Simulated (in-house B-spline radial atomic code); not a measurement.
# Gd²⁺: density, ELF and screening along the radius

Aim: the shell structure of Gd²⁺ in the radial density, the electron localisation function and the screened nuclear charge, under several settings.

Method: several methods, spin-polarised, as named in each step; spherical all-electron atom at the radial basis limit. Code: in-house B-spline radial atomic code version 1.

## 1. The atom as given

```
element       : gadolinium (Z = 64)
charge        : +2
electrons     : 62
configuration : [Xe] 4f7 5d1
nucleus       : point (non-relativistic runs) or finite (X2C runs)
```

The outer shells:

[Xe] 4f7 5d1
```
[Xe] core
4f [↑ ][↑ ][↑ ][↑ ][↑ ][↑ ][↑ ]
5d [↑ ][  ][  ][  ][  ]
```

Where spins are not typed, each open shell is filled with up spins first.

## 2. LDA (VWN5), X2C

Input settings:

```ini
Z = 64
electrons = 62.0
configuration = [Xe] 4f7 5d1
hamiltonian = x2c
method = lda,vwn
spin_polarised = True
nucleus = fermi
rms_radius = 5.1569
mass_number = 158
atomic_mass = 157.9241112
speed_of_light = 137.035999084
```

Command:

```bash
python run_scf.py task.json out
```

The settings of every run stand in task.json; they run in order.

The program writes no log. Results of the run, from its result record (rounded, main fields):

```text
{
  "status": "converged",
  "scf [iteration, energy, orbital gradient]": [
    [1, -11224.0514909, 0.689],
    [2, -11232.3589672, 1.16],
    [3, -11260.747786, 0.212],
    [4, -11261.694348, 0.0726],
    [5, -11261.8079826, 0.0422],
    [6, -11261.8358314, 0.00765],
    [7, -11261.8384827, 0.00108],
    [8, -11261.8385036, 0.000136],
    [9, -11261.8385039, 9.55e-06],
    [10, -11261.8385039, 3.89e-07]
  ],
  "energy [hartree]": {"total": -11261.8385039, "kinetic": 12281.2688664, "nuclear": -27651.860723, "coulomb": 4352.62755324, "xc": -243.874200455},
  "orbitals [hartree, bohr; first row names the columns]": [
    ["name", "occ", "eps", "<r>", "<r^2>", "<1/r>", "r_max"],
    ["1s up", 1.0, -1834.9049, 0.021211, 0.00062282, 76.781, 0.013081],
    ["1s down", 1.0, -1834.905, 0.021211, 0.00062282, 76.781, 0.013081],
    ["2s up", 1.0, -303.40781, 0.092686, 0.010206, 17.721, 0.07895],
    ["2s down", 1.0, -303.40273, 0.092684, 0.010205, 17.722, 0.078949],
    ["2p up", 3.0, -270.71537, 0.08196, 0.0082166, 15.656, 0.063497],
    ["2p down", 3.0, -270.71167, 0.081958, 0.008216, 15.656, 0.063497],
    ["3s up", 1.0, -67.670005, 0.24442, 0.068399, 6.355, 0.22473],
    ["3s down", 1.0, -67.569201, 0.24422, 0.068285, 6.3616, 0.22462],
    ["3p up", 3.0, -57.49233, 0.24278, 0.068417, 5.7839, 0.22016],
    ["3p down", 3.0, -57.392599, 0.24254, 0.068278, 5.7902, 0.22004],
    ["3d up", 5.0, -43.757309, 0.2214, 0.057636, 5.4391, 0.17998],
    ["3d down", 5.0, -43.678745, 0.2211, 0.057469, 5.445, 0.17984],
    ["4s up", 1.0, -14.086407, 0.55344, 0.34603, 2.6382, 0.51638],
    ["4s down", 1.0, -13.864135, 0.55352, 0.34617, 2.6371, 0.51619],
    ["4p up", 3.0, -10.716791, 0.58516, 0.38977, 2.3804, 0.53829],
    ["4p down", 3.0, -10.496861, 0.58545, 0.39023, 2.3787, 0.53809],
    ["4d up", 5.0, -5.9926244, 0.63646, 0.47011, 2.0857, 0.55947],
    ["4d down", 5.0, -5.7769807, 0.63772, 0.47234, 2.0818, 0.55932],
    ["5s up", 1.0, -2.381306, 1.3253, 1.9755, 1.0155, 1.1918],
    ["5s down", 1.0, -2.2599316, 1.3433, 2.0306, 0.99877, 1.2026],
    ["5p up", 3.0, -1.5497012, 1.5415, 2.6944, 0.85216, 1.3463],
    ["5p down", 3.0, -1.4518003, 1.571, 2.8005, 0.83341, 1.365],
    ["4f up", 7.0, -0.90309225, 0.8494, 0.93609, 1.5366, 0.56571],
    ["5d up", 1.0, -0.58636788, 2.3206, 6.2636, 0.55352, 1.8703]
  ],
  "sum_r [bohr^k]": {"-1": 443.571, "1": 36.1389, "2": 42.24471},
  "radius_at_0.001 [bohr]": 3.677,
  "radius_enclosing_fraction [bohr]": {"0.5": 0.4102, "0.9": 1.386, "0.99": 2.642},
  "slater [hartree]": {
    "F0(4f up,4f up)": 1.0977,
    "F2(4f up,4f up)": 0.5158,
    "F4(4f up,4f up)": 0.32244,
    "F6(4f up,4f up)": 0.23163,
    "F0(4f up,5d up)": 0.49981,
    "F2(4f up,5d up)": 0.12387,
    "F4(4f up,5d up)": 0.060532,
    "G1(4f up,5d up)": 0.060429,
    "G3(4f up,5d up)": 0.047868,
    "G5(4f up,5d up)": 0.03619,
    "F0(5d up,5d up)": 0.38983,
    "F2(5d up,5d up)": 0.20202,
    "F4(5d up,5d up)": 0.1328
  }
}
```

Wall time 0.31 s (1 thread, shared host).

radius_at_0.001 is where the density falls to 0.001 electrons per bohr³.

The record's radial tables, every 2nd point:

| r (bohr) | 4πr²n (1/bohr) | ELF | screened charge r·V (e) | reduced gradient s | 4πr²(n↑−n↓) |
| --- | --- | --- | --- | --- | --- |
| 0.00419 | 41.27 | 0.9986 | 62.20 | 0.6265 | -0.0001361 |
| 0.00646 | 62.16 | 0.9962 | 61.29 | 0.6102 | -0.0002040 |
| 0.00995 | 81.07 | 0.9843 | 59.99 | 0.6441 | -0.0002753 |
| 0.0153 | 86.69 | 0.8970 | 58.18 | 0.7174 | -0.0003681 |
| 0.0236 | 77.34 | 0.4866 | 55.67 | 0.7059 | -0.0006366 |
| 0.0364 | 79.94 | 0.3516 | 52.25 | 0.3782 | -0.001128 |
| 0.0561 | 108.1 | 0.6971 | 47.68 | 0.3087 | 0.0007997 |
| 0.0865 | 103.3 | 0.6180 | 42.03 | 0.4857 | 0.02323 |
| 0.133 | 85.74 | 0.3609 | 35.40 | 0.2801 | 0.1907 |
| 0.206 | 97.76 | 0.7400 | 27.86 | 0.3485 | 1.194 |
| 0.317 | 48.24 | 0.2846 | 20.71 | 0.5703 | 4.372 |
| 0.488 | 49.23 | 0.6591 | 13.64 | 0.2111 | 8.169 |
| 0.752 | 29.90 | 0.5443 | 7.978 | 0.5896 | 7.186 |
| 1.16 | 12.43 | 0.4123 | 4.490 | 0.4991 | 3.526 |
| 1.79 | 5.659 | 0.6296 | 2.611 | 0.8569 | 1.176 |
| 2.75 | 0.9237 | 0.1397 | 2.078 | 2.023 | 0.3633 |
| 4.24 | 0.06707 | 0.008620 | 2.005 | 5.043 | 0.05698 |
| 6.54 | 0.001620 | 0.0001717 | 2.000 | 22.22 | 0.001609 |

## 3. PBE, X2C

The settings differ from step 2 so:

```diff
@@ -4,3 +4,3 @@
 hamiltonian = x2c
-method = lda,vwn
+method = pbe,pbe
 spin_polarised = True
```

Result record:

```text
{
  "status": "converged",
  "scf [iteration, energy, orbital gradient]": [
    [1, -11232.2320475, 0.672],
    [2, -11240.8022378, 1.16],
    [3, -11268.875662, 0.222],
    [4, -11269.8139552, 0.0697],
    [5, -11269.9205885, 0.0415],
    [6, -11269.9480207, 0.00832],
    [7, -11269.9511257, 0.00145],
    [8, -11269.951164, 0.000118],
    [9, -11269.9511641, 7.87e-06],
    [10, -11269.9511641, 5.27e-07]
  ],
  "energy [hartree]": {"total": -11269.9511641, "kinetic": 12294.5927929, "nuclear": -27665.6233018, "coulomb": 4353.15465408, "xc": -252.075309312},
  "orbitals [hartree, bohr; first row names the columns]": [
    ["name", "occ", "eps", "<r>"],
    ["1s up", 1.0, -1836.8095, 0.021192],
    ["1s down", 1.0, -1836.8096, 0.021192],
    ["2s up", 1.0, -303.67285, 0.092614],
    ["2s down", 1.0, -303.66984, 0.092612],
    ["2p up", 3.0, -270.79103, 0.081935],
    ["2p down", 3.0, -270.78887, 0.081933],
    ["3s up", 1.0, -67.743023, 0.24412],
    ["3s down", 1.0, -67.64607, 0.24389],
    ["3p up", 3.0, -57.510577, 0.24259],
    ["3p down", 3.0, -57.414292, 0.24232],
    ["3d up", 5.0, -43.748501, 0.22131],
    ["3d down", 5.0, -43.674047, 0.22099],
    ["4s up", 1.0, -14.119542, 0.55311],
    ["4s down", 1.0, -13.892976, 0.5531],
    ["4p up", 3.0, -10.735047, 0.58486],
    ["4p down", 3.0, -10.5101, 0.58498],
    ["4d up", 5.0, -5.9953966, 0.6362],
    ["4d down", 5.0, -5.7725476, 0.6372],
    ["5s up", 1.0, -2.374499, 1.3263],
    ["5s down", 1.0, -2.2463793, 1.3456],
    ["5p up", 3.0, -1.543518, 1.5412],
    ["5p down", 3.0, -1.4409208, 1.5715],
    ["4f up", 7.0, -0.89389807, 0.84995],
    ["5d up", 1.0, -0.57904034, 2.3317]
  ],
  "sum_r [bohr^k]": {"-1": 443.8167, "1": 36.14738, "2": 42.31713}
}
```

It took 0.34 s on 1 thread, shared host.

The record's radial tables, every 4th point:

| r (bohr) | 4πr²n (1/bohr) | ELF | screened charge r·V (e) | reduced gradient s | 4πr²(n↑−n↓) |
| --- | --- | --- | --- | --- | --- |
| 0.00419 | 41.37 | 0.9986 | 62.20 | 0.6268 | -0.00005 |
| 0.00996 | 81.21 | 0.9843 | 59.98 | 0.6446 | -0.0001397 |
| 0.0237 | 77.22 | 0.4813 | 55.64 | 0.7047 | -0.0006346 |
| 0.0563 | 108.4 | 0.6996 | 47.64 | 0.3097 | 0.0005876 |
| 0.134 | 85.90 | 0.3650 | 35.28 | 0.2737 | 0.1920 |
| 0.318 | 47.84 | 0.2796 | 20.66 | 0.5693 | 4.378 |
| 0.755 | 29.60 | 0.5395 | 7.938 | 0.5949 | 7.172 |
| 1.79 | 5.678 | 0.6315 | 2.612 | 0.8594 | 1.177 |
| 4.26 | 0.06763 | 0.008730 | 2.005 | 4.884 | 0.05814 |

## 4. Hartree-Fock, X2C

The settings differ from step 3 so:

```diff
@@ -4,3 +4,3 @@
 hamiltonian = x2c
-method = pbe,pbe
+method = hf
 spin_polarised = True
```

Result record:

```text
{
  "status": "converged",
  "scf [iteration, energy, orbital gradient]": [
    [1, -11228.9144893, 0.674],
    [2, -11244.6120318, 0.968],
    [3, -11264.6964768, 0.263],
    [4, -11266.0810718, 0.087],
    [5, -11266.2222366, 0.019],
    [6, -11266.2341576, 0.0133],
    [7, -11266.2380121, 0.00193],
    [8, -11266.238085, 0.000696],
    [9, -11266.2380977, 5.37e-05],
    [10, -11266.2380978, 6.14e-06],
    [11, -11266.2380978, 1.33e-06],
    [12, -11266.2380978, 1.8e-07]
  ],
  "energy [hartree]": {"total": -11266.2380978, "kinetic": 12291.644438, "nuclear": -27665.5432619, "coulomb": 4356.01039758, "exact_exchange": -248.349671486},
  "orbitals [hartree, bohr; first row names the columns]": [
    ["name", "occ", "eps", "<r>"],
    ["1s up", 1.0, -1856.0526, 0.021185],
    ["1s down", 1.0, -1856.0532, 0.021185],
    ["2s up", 1.0, -311.2834, 0.092514],
    ["2s down", 1.0, -311.2783, 0.09251],
    ["2p up", 3.0, -277.28028, 0.081965],
    ["2p down", 3.0, -277.27642, 0.08196],
    ["3s up", 1.0, -71.329432, 0.24332],
    ["3s down", 1.0, -71.160675, 0.24294],
    ["3p up", 3.0, -60.544715, 0.24205],
    ["3p down", 3.0, -60.354503, 0.2415],
    ["3d up", 5.0, -46.056959, 0.22125],
    ["3d down", 5.0, -45.851476, 0.22034],
    ["4s up", 1.0, -15.816963, 0.55372],
    ["4s down", 1.0, -15.365553, 0.553],
    ["4p up", 3.0, -12.176254, 0.58515],
    ["4p down", 3.0, -11.676093, 0.58463],
    ["4d up", 5.0, -7.0135269, 0.6379],
    ["4d down", 5.0, -6.3624028, 0.63891],
    ["5s up", 1.0, -2.8130943, 1.3475],
    ["5s down", 1.0, -2.6253422, 1.372],
    ["5p up", 3.0, -1.8136056, 1.5494],
    ["5p down", 3.0, -1.64797, 1.5898],
    ["4f up", 7.0, -1.3345313, 0.82007],
    ["5d up", 1.0, -0.72567422, 2.3316]
  ],
  "sum_r [bohr^k]": {"-1": 443.8021, "1": 36.07338, "2": 42.10818}
}
```

Run time: 0.54 s. Hardware: 1 thread, shared host.

Fields along the radius, from the same record (one point in 4):

| r (bohr) | 4πr²n (1/bohr) | ELF | screened charge r·V (e) | reduced gradient s | 4πr²(n↑−n↓) |
| --- | --- | --- | --- | --- | --- |
| 0.00419 | 41.34 | 0.9986 | 62.20 | 0.6259 | -0.0003021 |
| 0.00996 | 81.24 | 0.9844 | 59.98 | 0.6442 | -0.0006161 |
| 0.0237 | 77.19 | 0.4809 | 55.64 | 0.7056 | -0.001616 |
| 0.0563 | 108.4 | 0.7006 | 47.63 | 0.3093 | -0.005896 |
| 0.134 | 85.77 | 0.3634 | 35.27 | 0.2729 | 0.1609 |
| 0.318 | 47.66 | 0.2767 | 20.64 | 0.5739 | 4.441 |
| 0.755 | 29.95 | 0.5461 | 7.894 | 0.5950 | 7.478 |
| 1.79 | 5.644 | 0.6521 | 2.611 | 0.8515 | 1.037 |
| 4.26 | 0.06539 | 0.008587 | 2.005 | 5.045 | 0.05541 |

## 5. RPBE, X2C

The settings differ from step 4 so:

```diff
@@ -4,3 +4,3 @@
 hamiltonian = x2c
-method = hf
+method = rpbe,pbe
 spin_polarised = True
```

Result record:

```text
{
  "status": "converged",
  "scf [iteration, energy, orbital gradient]": [
    [1, -11232.7227945, 0.673],
    [2, -11241.357288, 1.16],
    [3, -11269.3685404, 0.227],
    [4, -11270.2989494, 0.0694],
    [5, -11270.4019866, 0.0417],
    [6, -11270.4298604, 0.00837],
    [7, -11270.4329909, 0.00166],
    [8, -11270.4330509, 0.000159],
    [9, -11270.4330513, 7.66e-06],
    [10, -11270.4330513, 9.92e-07],
    [11, -11270.4330513, 4.02e-08]
  ],
  "energy [hartree]": {"total": -11270.4330513, "kinetic": 12295.4261139, "nuclear": -27666.4811377, "coulomb": 4353.18683944, "xc": -252.564867022},
  "orbitals [hartree, bohr; first row names the columns]": [
    ["name", "occ", "eps", "<r>"],
    ["1s up", 1.0, -1836.8911, 0.02119],
    ["1s down", 1.0, -1836.8912, 0.02119],
    ["2s up", 1.0, -303.68945, 0.092608],
    ["2s down", 1.0, -303.68663, 0.092606],
    ["2p up", 3.0, -270.77806, 0.081937],
    ["2p down", 3.0, -270.77606, 0.081935],
    ["3s up", 1.0, -67.74778, 0.24409],
    ["3s down", 1.0, -67.650901, 0.24386],
    ["3p up", 3.0, -57.50755, 0.24258],
    ["3p down", 3.0, -57.411178, 0.2423],
    ["3d up", 5.0, -43.745749, 0.2213],
    ["3d down", 5.0, -43.671548, 0.22097],
    ["4s up", 1.0, -14.121538, 0.55308],
    ["4s down", 1.0, -13.895384, 0.55306],
    ["4p up", 3.0, -10.735076, 0.58485],
    ["4p down", 3.0, -10.510299, 0.58491],
    ["4d up", 5.0, -5.9945244, 0.63618],
    ["4d down", 5.0, -5.7707079, 0.63706],
    ["5s up", 1.0, -2.3734428, 1.3263],
    ["5s down", 1.0, -2.2432497, 1.3465],
    ["5p up", 3.0, -1.5423207, 1.54],
    ["5p down", 3.0, -1.4389461, 1.5719],
    ["4f up", 7.0, -0.89201215, 0.84987],
    ["5d up", 1.0, -0.57569267, 2.335]
  ],
  "sum_r [bohr^k]": {"-1": 443.8335, "1": 36.14734, "2": 42.33602}
}
```

It took 0.3 s on 1 thread, shared host.

The record's radial tables, every 4th point:

| r (bohr) | 4πr²n (1/bohr) | ELF | screened charge r·V (e) | reduced gradient s | 4πr²(n↑−n↓) |
| --- | --- | --- | --- | --- | --- |
| 0.00419 | 41.38 | 0.9986 | 62.20 | 0.6268 | 0.00000 |
| 0.00997 | 81.25 | 0.9842 | 59.98 | 0.6448 | -0.00005 |
| 0.0237 | 77.21 | 0.4812 | 55.64 | 0.7048 | -0.0005099 |
| 0.0563 | 108.4 | 0.6997 | 47.64 | 0.3097 | 0.0008164 |
| 0.134 | 85.89 | 0.3650 | 35.28 | 0.2737 | 0.1911 |
| 0.318 | 47.82 | 0.2795 | 20.66 | 0.5697 | 4.379 |
| 0.756 | 29.51 | 0.5380 | 7.924 | 0.5963 | 7.164 |
| 1.80 | 5.595 | 0.6296 | 2.597 | 0.8700 | 1.160 |
| 4.27 | 0.06807 | 0.008741 | 2.005 | 4.766 | 0.05864 |

## 6. Results

| run | total energy (hartree) | highest level (eV) | radius holding 50 / 90 / 99 % (bohr) | radius at n = 0.001 (bohr) | ELF minima on the full grid (bohr) |
| --- | --- | --- | --- | --- | --- |
| LDA (VWN5), X2C | -11261.8385 | -15.956 | 0.410 / 1.39 / 2.64 | 3.68 | 0.029, 0.13, 0.32, 0.93 |
| PBE, X2C | -11269.9512 | -15.756 | 0.410 / 1.39 / 2.64 | 3.68 | 0.029, 0.13, 0.32, 0.94 |
| Hartree-Fock, X2C | -11266.2381 | -19.747 | 0.411 / 1.38 / 2.64 | 3.67 | 0.029, 0.13, 0.32, 0.94 |
| RPBE, X2C | -11270.4331 | -15.665 | 0.410 / 1.39 / 2.64 | 3.68 | 0.029, 0.13, 0.32, 0.94 |

**Reading.** In the first run ELF has 4 minima on the grid, which mark the borders between shells. On the record's full grid the screened charge (r times the electrostatic potential) falls from 63.9 near the nucleus to 2.00 at 8.1 bohr; far out it tends to the net charge, 2. The grid is coarse (about 24 % a step), so the places of minima are rough. For X2C runs ELF uses the non-relativistic kinetic energy density, and the fields carry no picture-change correction.
